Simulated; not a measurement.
# Ta3W2: a closer look at a trial structure

The task, for Ta3W2: see whether it has a gap, which orbitals make up the states near it and how charge is shared, tighten the relaxation, test it by its phonons and get its elastic tensor.

Method: DFT PBE, scalar-relativistic, plane waves, PAW.

2 further runs of the same task are left out: 1 that didn't finish, 1 set aside as unsound or not needed.

## Step 1: The starting structure

Symmetry: Fmmm, No. 69, orthorhombic system. Conventional cell: a = 3.250 Å, b = 4.654 Å, c = 22.840 Å, α = 90.00°, β = 90.00°, γ = 90.00°. Ta (site symmetry mmm) is surrounded by 4 W at 2.78 Å and 4 Ta at 2.84 Å. Ta (site symmetry mm2) is surrounded by 2 W at 2.78 Å and 6 Ta at 2.84 to 2.89 Å. W (site symmetry mm2) is surrounded by 4 Ta at 2.78 Å and 4 W at 2.84 Å.

Coordinates:

```
Ta W
1.0
     0.00000    2.32677   11.42021
     1.62485    0.00000   11.42021
     1.62485    2.32677    0.00000
Ta W
3 2
Direct
  0.00000 0.00000 0.00000
  0.19764 0.19764 0.80236
  0.80236 0.80236 0.19764
  0.59901 0.59901 0.40099
  0.40099 0.40099 0.59901
```

It is the end of an earlier relaxation with the same method, from a generated guess; it needn't be the stable form of this composition. At a tolerance of 0.05 Å it has space group Fmmm (No. 69); it has 17.27 Å³/atom, an uncorrected energy of -0.04 eV/atom over the elements.

## Step 2: Bands, states and charges

Contents of input.yaml:

```yaml
crystal:
  lattice:
    - [0.0, 2.3267739811, 11.4202138628]
    - [1.6248485652, 0.0, 11.4202138628]
    - [1.6248485652, 2.3267739811, 0.0]
  atoms:
    - { symbol: Ta, position: [0.0, 0.0, 0.0] }
    - { symbol: Ta, position: [0.1976366674, 0.1976366674, 0.8023633326] }
    - { symbol: Ta, position: [0.8023633326, 0.8023633326, 0.1976366674] }
    - { symbol: W, position: [0.5990141727, 0.5990141727, 0.4009858273] }
    - { symbol: W, position: [0.4009858273, 0.4009858273, 0.5990141727] }
basis:
  ecutwfc: 420
kpoints:
  mp_grid: { grid: [14, 14, 14] }
  band_path:
    path:
      - [[0.0, 0.0, 0.0], [0.5, 0.0, 0.5], [1.0, 0.5, 0.5], [0.5, 0.5, 0.0], [0.0, 0.0, 0.0], [0.0, 0.37697585, 0.37697585]]
      - [[1.0, 0.62302415, 0.62302415], [1.0, 0.5, 0.5]]
      - [[0.5, 0.0, 0.5], [0.5, 0.13314571, 0.63314571]]
      - [[0.5, 0.86685429, 0.36685429], [0.5, 0.5, 0.0]]
    npoints: 14
hamiltonian:
  xc: pbe
scf:
  occupations: { method: gaussian, width: 0.1 }
  n_extra_bands: 12
output:
  forces: true
  stress: true
  eigenvalues: true
  populations: true
  dos: { projected: true, de: 0.02, nscf_kmesh: { grid: [17, 17, 17] } }
  bader: true
  write_density: true
  write_potential: true
  elf: true
  volumetric_format: npy
```

Started as:

```sh
$ dft run input.yaml --threads 4 --pin off --max-ram 8192MiB --backend cpu --events-out ev --progress --plain --runs-dir out
```

Standard output:

```text
Warning: RAYON_NUM_THREADS=4 ignored (pool sized by the plan → 4); use --threads N
basis.fft_grid_basis auto: the FFT boxes are laid along the combinations [[1, -1, 0], [0, 1, 0], [0, 0, 1]] of the cell's own vectors, 2.838, 11.535 and 2.838 Å long. The dense box has 20×80×20 points. Along the cell's own vectors, as sized, it would have 80×80×20, 4.00 times as many. basis.fft_grid_basis: typed keeps the cell's own vectors: state it where this run's energies or levels are differenced outside the engine with another run's, or held beside a run that keeps those vectors. Those combinations have planes normal to reciprocal vector 3, as the cell's own vectors have. Each planar average written beside output.write_density, output.write_potential has a row for each plane of the box: 20. The volumetric files lie along those combinations, not along the cell's own vectors: a cube or XSF file states them, and fields.json those of NumPy files.
scf.n_extra_bands = 12 over 34 filled bands (N_el = 67.0): the run solves 46 bands
Engine: dft, x86_64-unknown-linux-gnu
Pseudopotentials: kind: paw
Pseudopotential: Ta, paw, valence charge 13, recommended cutoff 420 eV (normal), Ta.paw
Pseudopotential: W, paw, valence charge 14, recommended cutoff 420 eV (normal), W.paw
Functional definition: PBE
  parameter kappa = 0.804
  parameter beta = 0.06672455060314922
  exchange = pbe_x(kappa = kappa, mu = beta*pi^2/3)
  correlation = pbe_c(beta = beta)
Crystal: 5 atoms, lattice volume = 86.352 Å³
Basis set: ecut = 420 eV, 1689 PW (Γ), FFT grids on a1−a2, a2, a3, exchange–correlation on 40×160×40 points (8 copies of the dense FFT grid, shifted against one another)
Bands: 46, of which v1, the nominal top of the filled ones, is band 34 counted from 1 (33 counted from 0)
Symmetry: 8 space group operations
Space group: Fmmm (ITA 69), of the structure as read, at distance tolerance 4.4e-5 Å
k-points: 428 of 2744
Non-local potential: Ta, projectors of the file, l = 0: 3, l = 1: 2, l = 2: 2, l = 3: 1
Non-local potential: W, projectors of the file, l = 0: 3, l = 1: 2, l = 2: 2, l = 3: 1
PAW form: soft (Blöchl's): semilocal exchange-correlation on the pseudo side does not see the compensation charge
PAW one-centre angular grid: Ta, 590 points (default); XC on 64 Gauss nodes
PAW one-centre angular grid: W, 590 points (default); XC on 64 Gauss nodes
Initial density: superposition of atomic densities (neutral atoms: chi_scale 0, normalization atom), corrected by the library's trained network
Initial wavefunctions: pseudopotential atomic-orbital guess
Functional: x = pbe(κ = 0.804, μ = 0.2195149727645171), c = pbe(β = 0.06672455060314922)
SCF iter   1: F=—  HF=-50566.643539 eV  |F-HF|=—  |Δ(HF+E_count)|=         —  Δρ=4.73e-3  dr2=7.52e-2  ethr=1.77e-3  ⟨swp⟩=5.0  Hψ=75109  notcnv=0  defer=271
preconditioner: auto → Kerker (q_TF=auto, 2.615 Å⁻¹)  [metal: Δε(μ)=0.002 eV  Ē_g=5.718 eV  σ=0.100 eV  W_gap=0.01  n_scr=24 (ndim 8)  ℏωp=20.8 eV  f_vac=0.000  D(μ)=4.41/eV (n_scr^D=44)]
SCF iter   2: F=—  HF=-50566.638607 eV  |F-HF|=—  |Δ(HF+E_count)|=   4.93e-3  Δρ=2.68e-3  dr2=2.49e-2  ethr=1.12e-4  ⟨swp⟩=1.0  Hψ=23112  notcnv=0  defer=418
SCF iter   3: F=—  HF=-50566.636126 eV  |F-HF|=—  |Δ(HF+E_count)|=   2.48e-3  Δρ=3.09e-4  dr2=8.89e-5  ethr=3.72e-5  ⟨swp⟩=1.9  Hψ=19057  notcnv=0  defer=418
SCF iter   4: F=—  HF=-50566.636083 eV  |F-HF|=—  |Δ(HF+E_count)|=   4.28e-5  Δρ=5.64e-5  dr2=4.10e-6  ethr=1.33e-7  ⟨swp⟩=2.0  Hψ=23032  notcnv=0  defer=418
SCF iter   5: F=—  HF=-50566.636083 eV  |F-HF|=—  |Δ(HF+E_count)|=   5.30e-7  Δρ=1.24e-5  dr2=1.40e-7  ethr=6.12e-9  ⟨swp⟩=2.2  Hψ=24038  notcnv=0  defer=418
SCF iter   6: F=-50566.636083 eV  HF=-50566.636083 eV  |F-HF|=5.46e-10  |Δ(HF+E_count)|=   2.09e-8  Δρ=2.54e-6  dr2=3.84e-9  ethr=1.49e-10  ⟨swp⟩=12.7  Hψ=123005  notcnv=0
SCF 1 converged in 6 iterations: F = -50566.636083 eV  dr2 = 3.84e-9
NSCF: frozen V_eff on 116 k-points
NSCF: frozen V_eff on 729 k-points
SCF converged after 6 iterations
Free energy (F): -50566.636083 eV
Harris-Foulkes:  -50566.636083 eV  (|F-HF|=5.46e-10)
Internal energy: -50566.613694 eV  (E = F + TS)
E sigma→0 (E₀):  -50566.624888 eV
Entropy (-TS):   -0.022388 eV (-4.478 meV/atom)
Fermi energy:    19.694091 eV
--- Per-component energies (eV) ---
  E_band       = -493.371742
  E_kinetic    = 1996.474973
  E_local      = -2932.584988  (includes V_loc(G=0)·N_el)
  E_nonlocal   = 46.704825
  E_hartree    = 1037.373467
  E_xc         = -1188.833636
  E_vxc        = -1089.217515  (∫ρ·V_xc dr)
  E_paw        = -42315.291566  (= ΣΔE_a)
  E_vpaw       = -589.496566  (= ΣTr[D̂ρ^β])
  E_aug_tail   = 0.000312  (compensation charges beyond the density's cutoff)
  E_ewald      = -7210.457081
  E_smearing   = -0.022388  (= −TS)
  E_closure    = 0.000000  (closes the sum)
  Σ components = -50566.636083   (vs F -50566.636083, Δ=0.00e0)
--- Forces (eV/Å), atoms counted from 1 ---
  atom   1  Ta     0.00000000     0.00000000     0.00000000
  atom   2  Ta     0.00000000    -0.00000000    -0.00043133
  atom   3  Ta     0.00000000     0.00000000     0.00043133
  atom   4  W      0.00000000     0.00000000    -0.00030483
  atom   5  W      0.00000000    -0.00000000     0.00030483
  max |Σ_I F_I| component: 4.34e-19 eV/Å
--- Stress (GPa, compression-positive) ---
        0.005207       0.000000      -0.000000
        0.000000      -0.025032      -0.000000
       -0.000000      -0.000000       0.028009
  P = ⅓ Tr σ = 0.0027 GPa (0.027 kbar)
--- Band table (eV; the first three rows and the last of 428) ---
  k-point 0: bands = ["-53.6531", "-53.6529", "-47.3318", "-47.3232", "-47.2727", "-17.9794", "-17.9435", "-17.6406", "-17.6369", "-17.4863", "-17.4862", "-14.1650", "-13.9130", "-13.6107", "-13.5440", "-13.5081", "-13.3848", "-13.3216", "-13.2784", "-13.2775", "11.4144", "12.9189", "13.2599", "14.7977", "14.9888", "17.6278", "17.8358", "19.1293", "19.3055", "19.3978", "19.5686", "19.6631", "19.8564", "20.1914", "20.2524", "20.4117", "20.9874", "21.7505", "22.1917", "22.4127", "22.5097", "22.5975", "22.9949", "23.4457", "23.6450", "23.8977"]
  k-point 1: bands = ["-53.6509", "-53.6507", "-47.3286", "-47.3193", "-47.2701", "-17.9732", "-17.9398", "-17.6597", "-17.6574", "-17.5045", "-17.5044", "-14.1561", "-13.9075", "-13.6351", "-13.5445", "-13.5337", "-13.4127", "-13.3462", "-13.3036", "-13.3000", "11.5900", "13.0413", "13.4373", "14.9660", "15.1602", "17.6505", "17.8552", "19.1044", "19.1582", "19.3469", "19.3748", "19.6046", "19.8454", "19.9197", "20.1867", "20.2653", "21.3463", "21.6565", "22.2246", "22.3881", "22.5396", "22.5777", "23.1630", "23.3439", "23.6065", "23.9503"]
  k-point 2: bands = ["-53.6448", "-53.6446", "-47.3196", "-47.3085", "-47.2629", "-17.9557", "-17.9295", "-17.7318", "-17.7302", "-17.5373", "-17.5369", "-14.1320", "-13.8935", "-13.7131", "-13.6313", "-13.5550", "-13.5206", "-13.3880", "-13.3533", "-13.3290", "12.0950", "13.3893", "13.9030", "15.4283", "15.6283", "17.6775", "17.8704", "18.7948", "18.9364", "19.0199", "19.1934", "19.2937", "19.4913", "19.6466", "19.7917", "20.6882", "21.5781", "21.9477", "22.1986", "22.3300", "22.5198", "22.9514", "23.1980", "23.4116", "23.6038", "24.0084"]
  k-point 427: bands = ["-53.6531", "-53.6529", "-47.3318", "-47.3232", "-47.2727", "-17.9815", "-17.9414", "-17.6406", "-17.6369", "-17.4863", "-17.4863", "-14.1735", "-13.8976", "-13.6178", "-13.5450", "-13.5069", "-13.3851", "-13.3216", "-13.2784", "-13.2775", "11.7735", "11.9788", "14.3051", "14.4747", "14.9226", "17.5617", "17.9714", "18.8325", "18.9514", "19.5734", "19.7585", "19.8299", "19.9109", "19.9128", "19.9849", "20.3406", "21.3257", "22.0171", "22.1518", "22.5198", "22.5873", "23.1762", "23.2556", "23.4382", "23.5110", "23.9338"]
--- Löwdin populations: 5 sites ---
  site symbol       q [e]
     0     Ta     12.9244
     1     Ta     12.9268
     2     Ta     12.9268
     3      W     13.8576
     4      W     13.8576
  spilling = 0.007564 (of n_electrons = 67.000000)
--- Bader charges: 5 sites ---
  site symbol  charge [e]  shift [e]
     0     Ta      0.4233     0.0001
     1     Ta      0.2098     0.0001
     2     Ta      0.2098     0.0001
     3      W     -0.4215     0.0001
     4      W     -0.4215     0.0001
  estimated error of the sums over rays = 6.4e-4 e
```

Run time: 2.2 min. Hardware: 4 threads of AMD EPYC (Zen 3), shared host; peak memory 2 GiB.

By site:

```tsv
atom	Löwdin electrons	Bader charge (e)	Bader volume (Å³)
Ta1	12.92	+0.42	15.8
Ta2	12.93	+0.21	16.9
Ta3	12.93	+0.21	16.9
W4	13.86	-0.42	18.4
W5	13.86	-0.42	18.4
```

The Löwdin counts miss 0.51 of the 67 electrons, which the atomic orbitals do not span, so they are no charges.

From bands.tsv, the levels nearest the Fermi level at the path's corners, in eV from the Fermi level:

```
point  band 29  band 30  band 31  band 32  band 33  band 34  band 35  band 36
    Γ    -0.39    -0.30    -0.13    -0.03     0.16     0.50     0.56     0.72
    Y    -1.53    -1.52    -0.67     0.23     1.10     1.31     1.60     3.47
    T    -1.84    -1.46     0.13     0.26     1.61     1.81     2.06     2.28
    Z    -0.74    -0.12     0.06     0.14     0.22     0.22     0.29     0.65
    Γ    -0.39    -0.30    -0.13    -0.03     0.16     0.50     0.56     0.72
   Σ0    -1.95    -1.80    -0.99    -0.91    -0.73    -0.47     3.05     3.27
   U0    -1.95    -1.80    -0.99    -0.91    -0.73    -0.47     3.05     3.27
    T    -1.84    -1.46     0.13     0.26     1.61     1.81     2.06     2.28
    Y    -1.53    -1.52    -0.67     0.23     1.10     1.31     1.60     3.47
   C0    -1.74    -1.62    -1.59    -1.58    -0.25     1.08     1.09     2.93
   A0    -1.74    -1.62    -1.59    -1.58    -0.25     1.08     1.09     2.93
    Z    -0.74    -0.12     0.06     0.14     0.22     0.22     0.29     0.65
```

States per cell in windows of 1 eV, from dos.tsv and pdos.tsv (zero at the Fermi level):

```
from  to  total  Ta 6s  Ta 5d  W 6s  W 5d
  -8  -7   0.28   0.14   0.00  0.11  0.00
  -7  -6   0.53   0.24   0.02  0.21  0.01
  -6  -5   0.97   0.39   0.12  0.31  0.09
  -5  -4   3.03   0.61   0.96  0.43  0.94
  -4  -3   4.73   0.47   2.01  0.23  1.91
  -3  -2   3.69   0.09   1.67  0.04  1.81
  -2  -1   7.10   0.10   3.56  0.11  3.12
  -1   0   6.68   0.33   3.72  0.18  2.06
   0   1   2.43   0.12   1.28  0.06  0.67
   1   2   2.83   0.05   1.36  0.03  1.26
   2   3   4.72   0.06   2.11  0.03  2.39
   3   4   5.23   0.07   2.96  0.07  2.01
```

The solved bands begin to run out at 4.1 eV, so nothing above is shown.

A further 40 or so states lie below the table's range.

The maps below are laid out on this run's own conventional cell (a, b, c = 3.250, 4.654, 22.840 Å).

Density in a lattice plane of the grid's cell (edges 3.25 and 22.84 Å, at 0.000 of the third edge), which holds Ta and W.

Ten even steps from '0' (0.23 e/Å³) to '9' (4.07 e/Å³):
```
000000
009990
000000
880008
000000
008880
000000
990009
000000
008780
000000
990009
000000
008880
000000
880008
000000
009990
000000
780008
```
Columns run along the first of these edges and rows up along the second, over one cell in 6 and 20 even steps from the bottom left corner. Atoms in the plane (fractional): Ta at (0.00, 0.00), Ta at (0.50, 0.50), Ta at (0.00, 0.20), Ta at (0.50, 0.70), Ta at (0.00, 0.80), Ta at (0.50, 0.30), W at (0.00, 0.60), W at (0.50, 0.10), W at (0.00, 0.40), W at (0.50, 0.90).

ELF in the same plane.

Values, 12 rows by 6 columns:
```
0.45 0.20 0.68 0.45 0.68 0.20
0.66 0.45 0.29 0.47 0.29 0.45
0.23 0.26 0.26 0.23 0.26 0.26
0.47 0.29 0.45 0.66 0.45 0.29
0.45 0.68 0.20 0.45 0.20 0.68
0.38 0.17 0.66 0.00 0.66 0.17
0.45 0.68 0.20 0.45 0.20 0.68
0.47 0.29 0.45 0.66 0.45 0.29
0.23 0.26 0.26 0.23 0.26 0.26
0.66 0.45 0.29 0.47 0.29 0.45
0.45 0.20 0.68 0.45 0.68 0.20
0.00 0.66 0.17 0.38 0.17 0.66
```
Columns run along the first of these edges and rows up along the second, over one cell in 6 and 12 even steps from the bottom left corner. Atoms in the plane (fractional): Ta at (0.00, 0.00), Ta at (0.50, 0.50), Ta at (0.00, 0.20), Ta at (0.50, 0.70), Ta at (0.00, 0.80), Ta at (0.50, 0.30), W at (0.00, 0.60), W at (0.50, 0.10), W at (0.00, 0.40), W at (0.50, 0.90).

Both are smooth fields of the valence electrons: close to the nuclei they are not physical.

Outside the cores ELF peaks at 0.56 between the atoms, 1.8 Å from Ta.

(Continued in part 2 of 4.)
